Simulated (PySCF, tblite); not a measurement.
# C₇H₁₃PSe: geometry, infrared bands and NMR shifts

What infrared bands and NMR shifts should C₇H₁₃PSe (`C[C@@H]1C[P@@]1(=[Se])C1CCC1`) show?

Computed with tblite 0.8.0 and PySCF 2.14.0, with density-fitted response routines of our own, on a single molecule in the gas phase. Atoms count from 0, in the outputs and in this text.

**1. The molecule as given**

22 atoms, charge 0, multiplicity 1; geometry from: force field or distance geometry start.

Bonds of the start (Å): C0–C1 1.49, C1–C2 1.51, C2–P3 1.79, P3–Se4 1.97, P3–C5 1.78, C5–C6 1.51, C6–C7 1.53, C7–C8 1.52, P3–C1 1.83, C8–C5 1.53, C0–H9 1.12, C0–H10 1.11, C0–H11 1.11, C1–H12 1.10, C2–H13 1.10, C2–H14 1.12, C5–H15 1.09, C6–H16 1.11, C6–H17 1.11, C7–H18 1.09, C7–H19 1.10, C8–H20 1.11, C8–H21 1.10.

**2. Optimising the geometry with GFN2-xTB**

The job: settings as JSON, then the geometry in Å.

```
{"job": {"kind": "relax", "xc": "GFN2-xTB", "basis": "xTB"}, "charge": 0, "multiplicity": 1}
C     -3.062600     0.636500     0.497600
C     -2.025900     0.093300    -0.423700
C     -1.780000    -1.387000    -0.555900
P     -0.490400    -0.535100     0.346900
Se    -0.013500    -1.620700     1.921400
C      0.956700     0.114600    -0.462800
C      2.214500    -0.717600    -0.435800
C      2.965900     0.601900    -0.238000
C      1.705100     1.060700     0.479800
H     -4.062300     0.610700    -0.016300
H     -2.857700     1.690600     0.772700
H     -3.132200     0.000200     1.402900
H     -1.909300     0.671600    -1.351100
H     -1.612400    -1.755800    -1.582800
H     -2.487100    -1.990600     0.068500
H      0.731700     0.611200    -1.404800
H      2.376500    -1.342600     0.461800
H      2.436400    -1.244900    -1.381400
H      3.858600     0.547300     0.389100
H      3.064400     1.181800    -1.168800
H      1.658500     0.663800     1.515300
H      1.454700     2.129500     0.362900
```

On the command line:

```console
$ OMP_NUM_THREADS=1 python probes_run.py task.json out
```

This one command runs all jobs of the session in turn.

Output:

```text
step      E/eV     max force
  0    -741.49793    4.479
  1    -741.88250    1.415
  2    -742.02884    1.156
  3    -742.18933    0.895
  4    -742.24829    0.553
  5    -742.29563    0.509
  6    -742.33042    0.479
  7    -742.36688    0.489
  8    -742.40116    0.440
  9    -742.43568    0.506
 10    -742.46615    0.605
 11    -742.49375    0.498
 12    -742.52028    0.362
 13    -742.54235    0.284
 14    -742.55758    0.305
 15    -742.56794    0.260
 16    -742.57573    0.219
 17    -742.58336    0.226
 18    -742.59215    0.242
 19    -742.60152    0.270
 20    -742.60942    0.200
 21    -742.61559    0.198
 22    -742.62155    0.176
 23    -742.62854    0.249
 24    -742.63583    0.225
 25    -742.64168    0.158
 26    -742.64595    0.154
 27    -742.64993    0.152
 28    -742.65425    0.173
 29    -742.65792    0.130
 30    -742.66023    0.110
 31    -742.66171    0.080
 32    -742.66310    0.084
 33    -742.66474    0.097
 34    -742.66662    0.118
 35    -742.66855    0.109
 36    -742.67041    0.104
 37    -742.67236    0.116
 38    -742.67492    0.162
 39    -742.67872    0.184
 40    -742.68362    0.190
 41    -742.68827    0.195
 42    -742.69199    0.132
 43    -742.69502    0.134
 44    -742.69785    0.119
 45    -742.70133    0.153
 46    -742.70449    0.110
 47    -742.70654    0.095
 48    -742.70792    0.092
 49    -742.70929    0.091
 50    -742.71088    0.121
 51    -742.71254    0.094
 52    -742.71412    0.077
 53    -742.71520    0.085
 54    -742.71640    0.085
 55    -742.71756    0.070
 56    -742.71856    0.061
 57    -742.71935    0.057
 58    -742.72000    0.050
 59    -742.72057    0.051
 60    -742.72104    0.053
 61    -742.72141    0.036
 62    -742.72167    0.032
 63    -742.72186    0.026
 64    -742.72201    0.033
 65    -742.72213    0.024
 66    -742.72222    0.018
 67    -742.72228    0.019
 68    -742.72233    0.020
 69    -742.72239    0.018
 70    -742.72246    0.014
 71    -742.72252    0.014
 72    -742.72255    0.013
 73    -742.72258    0.012
 74    -742.72261    0.009
```

Step by step: (not every step is listed)

| step | energy from step 0 (eV) | largest force (eV/Å) |
| --- | --- | --- |
| 0 | 0.0000 | 4.4787 |
| 1 | -0.3846 | 1.4155 |
| 2 | -0.5309 | 1.1563 |
| 3 | -0.6914 | 0.8953 |
| 4 | -0.7504 | 0.5530 |
| 5 | -0.7977 | 0.5090 |
| 6 | -0.8325 | 0.4793 |
| 7 | -0.8690 | 0.4886 |
| 8 | -0.9032 | 0.4403 |
| 14 | -1.0597 | 0.3049 |
| 20 | -1.1115 | 0.1998 |
| 26 | -1.1480 | 0.1544 |
| 32 | -1.1652 | 0.0841 |
| 38 | -1.1770 | 0.1616 |
| 44 | -1.1999 | 0.1190 |
| 50 | -1.2129 | 0.1212 |
| 56 | -1.2206 | 0.0610 |
| 62 | -1.2237 | 0.0316 |
| 68 | -1.2244 | 0.0200 |
| 69 | -1.2245 | 0.0185 |
| 70 | -1.2245 | 0.0140 |
| 71 | -1.2246 | 0.0141 |
| 72 | -1.2246 | 0.0130 |
| 73 | -1.2246 | 0.0117 |
| 74 | -1.2247 | 0.0093 |

Close pairs (by a distance rule), those that changed most:

| bond | before (Å) | after (Å) | change (Å) |
| --- | --- | --- | --- |
| P3–Se4 | 1.971 | 2.094 | +0.123 |
| P3–C5 | 1.781 | 1.848 | +0.067 |
| C2–H14 | 1.120 | 1.083 | -0.037 |
| C2–P3 | 1.790 | 1.825 | +0.035 |
| C0–H9 | 1.124 | 1.090 | -0.034 |
| C1–C2 | 1.506 | 1.539 | +0.033 |
| C5–C6 | 1.508 | 1.537 | +0.029 |
| C2–H13 | 1.104 | 1.082 | -0.022 |

The final coordinates are the input of the step that follows.

**3. Infrared spectrum with GFN2-xTB**

The job: settings as JSON, then the geometry in Å.

```
{"job": {"kind": "ir", "xc": "GFN2-xTB", "basis": "xTB"}, "charge": 0, "multiplicity": 1}
C     -3.219379     0.377354     0.671952
C     -2.046808     0.220540    -0.258851
C     -1.695511    -1.200368    -0.735937
P     -0.482124    -0.464418     0.410869
Se    -0.240847    -1.136513     2.379708
C      0.973306     0.157827    -0.543263
C      2.197896    -0.770275    -0.508635
C      3.070174     0.428007    -0.109894
C      1.796870     1.233851     0.181436
H     -4.155575     0.205025     0.141107
H     -3.241945     1.378327     1.098666
H     -3.144999    -0.340972     1.488162
H     -1.967189     0.995154    -1.015590
H     -1.449898    -1.329642    -1.781915
H     -2.311393    -1.995958    -0.334867
H      0.651257     0.438545    -1.546984
H      2.121037    -1.507329     0.291603
H      2.447974    -1.276744    -1.438594
H      3.735710     0.269735     0.734413
H      3.640552     0.829516    -0.944978
H      1.566740     1.267011     1.247045
H      1.743742     2.240713    -0.227871
```

Output:

```text
mode    cm-1     km/mol
  1      20.6      0.08
  2      63.2      1.07
  3      92.1      0.68
  4     101.2      2.26
  5     121.9      0.71
  6     145.1      1.50
  7     188.3      1.12
  8     250.5      2.03
  9     281.5      1.29
 10     325.6      2.90
 11     385.8      0.50
 12     398.1      0.18
 13     596.1     47.18
 14     673.3     22.39
 15     701.7     66.20
 16     739.8     15.87
 17     775.8     40.08
 18     803.9      3.66
 19     839.1      3.95
 20     884.8     28.00
 21     935.3     22.83
 22     956.1     14.29
 23     974.2      0.29
 24     979.9     21.73
 25    1001.9      2.91
 26    1031.8      0.17
 27    1037.3     24.73
 28    1058.7      4.13
 29    1082.5     21.13
 30    1100.2      3.75
 31    1125.8     13.18
 32    1155.0      3.60
 33    1177.1      6.59
 34    1178.0      0.23
 35    1194.6      0.17
 36    1209.7      9.68
 37    1248.7      1.05
 38    1257.1      1.97
 39    1263.8      5.42
 40    1286.3      1.70
 41    1388.1      4.08
 42    1409.7      6.13
 43    1457.8      3.27
 44    1461.8      1.92
 45    1479.9      4.57
 46    1483.9      3.64
 47    1485.1      1.29
 48    2947.2     15.01
 49    2982.9     10.76
 50    2983.1      3.37
 51    2998.2      9.06
 52    3002.4     37.18
 53    3005.1      0.91
 54    3008.7     55.22
 55    3012.8     18.57
 56    3019.8     67.73
 57    3030.0     16.29
 58    3030.2     30.82
 59    3036.2      6.47
 60    3056.4     15.63
```

Which atoms move in the most intense modes:

| cm⁻¹ | km/mol | atoms |
| --- | --- | --- |
| 596 | 47.2 | P3 30 %, C5 19 % |
| 702 | 66.2 | P3 48 %, C2 19 %, C1 17 % |
| 776 | 40.1 | H14 15 %, H13 13 %, P3 12 % |
| 885 | 28.0 | H13 30 %, H14 26 %, H12 19 % |
| 3002 | 37.2 | H9 85 % |
| 3009 | 55.2 | H17 52 %, H21 38 % |
| 3020 | 67.7 | H19 65 %, H17 13 %, H21 11 % |
| 3030 | 30.8 | H18 88 % |

**4. Shielding tensors: PBE0/pcSseg-1**

Settings changed since step 3:

```diff
@@ -1,2 +1,2 @@
-{"job": {"kind": "ir", "xc": "GFN2-xTB", "basis": "xTB"}, "charge": 0, "multiplicity": 1}
+{"job": {"kind": "nmr", "xc": "PBE0", "basis": "pcSseg-1"}, "charge": 0, "multiplicity": 1}
 C     -3.219379     0.377354     0.671952
```

Level: GIAO PBE0/pcSseg-1 NMR shielding, non-relativistic, gas phase.

Output:

```text
coarse grid: 82144 points
cycle   1  E = -3016.3325971156  dE =  2.804e-01  |g| = 7.576e-01  |ddm| = 4.477e+00
cycle   2  E = -3016.3211032794  dE =  1.149e-02  |g| = 5.730e-01  |ddm| = 1.239e+00
cycle   3  E = -3016.3857265394  dE = -6.462e-02  |g| = 2.220e-01  |ddm| = 9.315e-01
cycle   4  E = -3016.3978850360  dE = -1.216e-02  |g| = 5.444e-02  |ddm| = 3.412e-01
cycle   5  E = -3016.3984358998  dE = -5.509e-04  |g| = 1.749e-02  |ddm| = 9.127e-02
cycle   6  E = -3016.3985311883  dE = -9.529e-05  |g| = 3.020e-03  |ddm| = 3.282e-02
cycle   7  E = -3016.3985337117  dE = -2.523e-06  |g| = 1.236e-03  |ddm| = 6.084e-03
final grid: 173296 points
cycle   8  E = -3016.3986023942  dE =  2.940e-07  |g| = 1.746e-03  |ddm| = 4.318e-03
cycle   9  E = -3016.3986013370  dE =  1.057e-06  |g| = 2.656e-03  |ddm| = 4.833e-03
cycle  10  E = -3016.3986031451  dE = -1.808e-06  |g| = 1.875e-04  |ddm| = 3.062e-03
cycle  11  E = -3016.3986031544  dE = -9.270e-09  |g| = 2.071e-05  |ddm| = 2.327e-04
cycle  12  E = -3016.3986031545  dE = -8.458e-11  |g| = 8.135e-06  |ddm| = 3.767e-05
converged SCF energy = -3016.3986031545

GIAO shielding tensors (ppm)
atom      isotropic    diamagn.    paramagn.     s11        s22        s33       span
  0 C      170.138     243.277     -73.139    158.553    163.879    187.982     29.430
  1 C      161.786     261.078     -99.292    130.105    167.923    187.330     57.226
  2 C      162.511     260.939     -98.428    133.400    164.363    189.771     56.371
  3 P      382.694     966.774    -584.080    172.147    258.878    717.056    544.909
  4 Se    2541.536    3001.985    -460.449   2255.772   2453.196   2915.639    659.867
  5 C      146.037     251.701    -105.664    131.521    137.624    168.966     37.445
  6 C      164.510     249.063     -84.554    146.792    162.886    183.850     37.058
  7 C      166.167     254.465     -88.299    153.420    165.639    179.441     26.021
  8 C      165.367     248.026     -82.659    147.188    164.627    184.286     37.098
  9 H       30.271      26.735       3.536     24.950     27.213     38.650     13.700
 10 H       30.195      28.533       1.662     25.166     27.278     38.142     12.976
 11 H       30.186      29.429       0.757     23.575     32.582     34.401     10.826
 12 H       30.228      35.087      -4.859     23.638     29.017     38.029     14.391
 13 H       30.368      34.053      -3.684     24.816     27.332     38.958     14.142
 14 H       31.014      33.317      -2.303     26.205     28.801     38.034     11.829
 15 H       29.548      34.490      -4.942     24.281     30.344     34.020      9.738
 16 H       28.683      30.749      -2.066     24.244     30.519     31.288      7.044
 17 H       29.750      30.418      -0.667     25.338     27.100     36.813     11.475
 18 H       29.713      29.042       0.671     25.386     26.893     36.859     11.473
 19 H       29.536      29.951      -0.416     26.210     26.407     35.990      9.780
 20 H       28.820      31.003      -2.183     24.568     30.597     31.296      6.729
 21 H       29.789      30.804      -1.014     25.262     27.279     36.826     11.564
```

Run time: 56 s. Hardware: 1 thread of Intel Xeon 6975P-C, shared host; peak memory 1.1 GiB.

Shifts follow as δ = σ(reference) − σ, with reference shieldings (ppm) from runs at the same level and on the same kind of geometry: 1H TMS 31.72, 13C TMS 186.9, 31P H3PO4 318.4, 77Se Me2Se 1758. The references are single molecules in the gas phase, so shifts against H2O, NH3, PH3, H3PO4 or CFCl3 are not on the usual liquid scales and can be off by tens of ppm. Atoms listed in one row are averaged.

| atoms | environment | σ (ppm) | δ (ppm) |
| --- | --- | --- | --- |
| C5 | sp3 CH bonded to P | 146.0 | 40.9 |
| C1 | three-membered-ring carbon | 161.8 | 25.1 |
| C2 | three-membered-ring carbon | 162.5 | 24.4 |
| C6 | sp3 CH2 in a ring | 164.5 | 22.4 |
| C8 | sp3 CH2 in a ring | 165.4 | 21.6 |
| C7 | sp3 CH2 in a ring | 166.2 | 20.8 |
| C0 | methyl carbon | 170.1 | 16.8 |
| H16 | hydrogen on an sp3 CH2 in a ring | 28.68 | 3.03 |
| H20 | hydrogen on an sp3 CH2 in a ring | 28.82 | 2.90 |
| H19 | hydrogen on an sp3 CH2 in a ring | 29.54 | 2.18 |
| H15 | hydrogen on an sp3 CH bonded to P | 29.55 | 2.17 |
| H18 | hydrogen on an sp3 CH2 in a ring | 29.71 | 2.00 |
| H17 | hydrogen on an sp3 CH2 in a ring | 29.75 | 1.97 |
| H21 | hydrogen on an sp3 CH2 in a ring | 29.79 | 1.93 |
| H9, H10, H11 | hydrogen on a methyl carbon | 30.22 | 1.50 |
| H12 | hydrogen on a three-membered-ring carbon | 30.23 | 1.49 |
| H13 | hydrogen on a three-membered-ring carbon | 30.37 | 1.35 |
| H14 | hydrogen on a three-membered-ring carbon | 31.01 | 0.70 |
| P3 | phosphorus bonded to 3 C, Se, in a 3-membered ring | 382.7 | -64.3 |
| Se4 | selenium bonded to P | 2542 | -783 |

Charges from the same density, by scheme (e):

| atoms | Mulliken | IAO | Hirshfeld | ESP fit |
| --- | --- | --- | --- | --- |
| C0 | -0.16 | -0.42 | -0.12 | -0.40 |
| C1 | -0.45 | -0.30 | -0.06 | 0.12 |
| C2 | -0.30 | -0.49 | -0.12 | -0.35 |
| P3 | 0.54 | 0.88 | 0.29 | -0.14 |
| Se4 | -0.42 | -0.53 | -0.28 | -0.22 |
| C5 | -0.48 | -0.31 | -0.05 | 0.07 |
| C6 | -0.13 | -0.26 | -0.07 | 0.12 |
| C7 | -0.22 | -0.26 | -0.07 | -0.35 |
| C8 | -0.13 | -0.26 | -0.07 | 0.07 |

Mayer bond orders: C0–C1 1.04, C1–C2 0.88, C2–P3 0.89, P3–Se4 1.53, P3–C5 0.89, C5–C6 0.98, C6–C7 1.04, C7–C8 1.04, P3–C1 0.85, C8–C5 0.98.

Ring of atoms C1, C2, P3: NICS(0) -29.7, NICS(1) -7.4, NICS(1)zz -14.6 ppm (means of both faces).

In rings of three or four atoms NICS is ruled by the nearby σ bonds, so it says little on aromaticity.

Ring of atoms C5, C6, C7, C8: NICS(0) 0.1, NICS(1) -0.7, NICS(1)zz 4.0 ppm (means of both faces).

The fields below are evaluated on a grid from the run's orbitals.

Frontier orbitals at PBE0/pcSseg-1, with the share of their density that lies nearest to each atom:

| orbital | energy (eV) | lies on |
| --- | --- | --- |
| HOMO | -5.85 | Se4 73 %; C1, C2 about 6 % each |
| LUMO | 0.20 | Se4 39 %; P3 25 %; C1 9 % |

ELF in a plane through or near 9 of the atoms.

Ten even steps from ' ' (0.00) to '@' (1.00):
```
                                                        
                                                        
                                                        
                                        ::..            
                                    ..%%@@@@::          
                ..--++==..          ==@@@@@@++          
                --++****::          ::@@@@@@--          
          ..--==%%--%%++--  ..==++----****##++==..      
        ..==**==@@##--%%**--==##%%**##%%..##@@@@++      
        ::**%%..====++##++##**##@@--==@@++@@@@@@##      
        ::**##**%%++**::::%%**--++++++++--##@@@@==      
          ..::==##==%%%%++**====++%%%%==  ..****        
              ::##******--::--**==::**==                
            ..%%@@@@%%..    ..**##::****::              
            ::@@@@@@@@      ..**%%**++++::              
              ##@@@@**        --++::....                
                ----..          ..                      
                                                        
                                                        
                                                        
```
The map spans 13.5 Å across and 9.3 Å up, centred on the molecule. Atoms in the plane (x, y in Å): C0 (3.2, 0.7), C1 (2.0, 0.1), C2 (1.7, -1.4), C5 (-1.0, -0.2), C7 (-3.1, 0.3), C8 (-1.8, 1.1), H9 (4.1, 0.3), H10 (3.2, 1.8), H17 (-2.5, -1.9).

On the surface of density 0.002 e/bohr³ the electrostatic potential runs from -1.31 V near Se4 to 1.20 V near H15.

**5. What came out**

| quantity | value |
| --- | --- |
| strongest single infrared mode (GFN2-xTB) | 3020 cm⁻¹, 68 km/mol |
| zero-point energy (GFN2-xTB) | 114.3 kcal/mol |
| 13C shifts against TMS (PBE0/pcSseg-1) | 40.9, 25.1, 24.4, 22.4, 21.6, 20.8, 16.8 ppm |
| 1H shifts against TMS (PBE0/pcSseg-1, means over atoms taken as alike) | 3.03, 2.90, 2.18, 2.17, 2.00, 1.97, 1.93, 1.50, 1.49, 1.35, 0.70 ppm |
| 31P shifts against H3PO4 (PBE0/pcSseg-1) | -64.3 ppm |
| 77Se shifts against Me2Se (PBE0/pcSseg-1) | -783 ppm |
| surface potential, least and greatest | -1.31 V and 1.20 V |

What this shows: Over 74 steps the energy fell by 1.225 eV; of the close pairs, P3–Se4 changed most, 1.971 to 2.094 Å. No mode is imaginary among the 60: a minimum at this level. The strongest single mode, at 3020 cm⁻¹, moves mainly H19. Unscaled tight-binding wavenumbers are off by several per cent, some by more. Its intensities can rank the bands wrongly. At PBE0/pcSseg-1: Shielding is most anisotropic at Se4 (span 660 ppm, paramagnetic term -460 ppm). Spin-orbit coupling is left out, which matters for shieldings and couplings at and beside the heavy atoms.
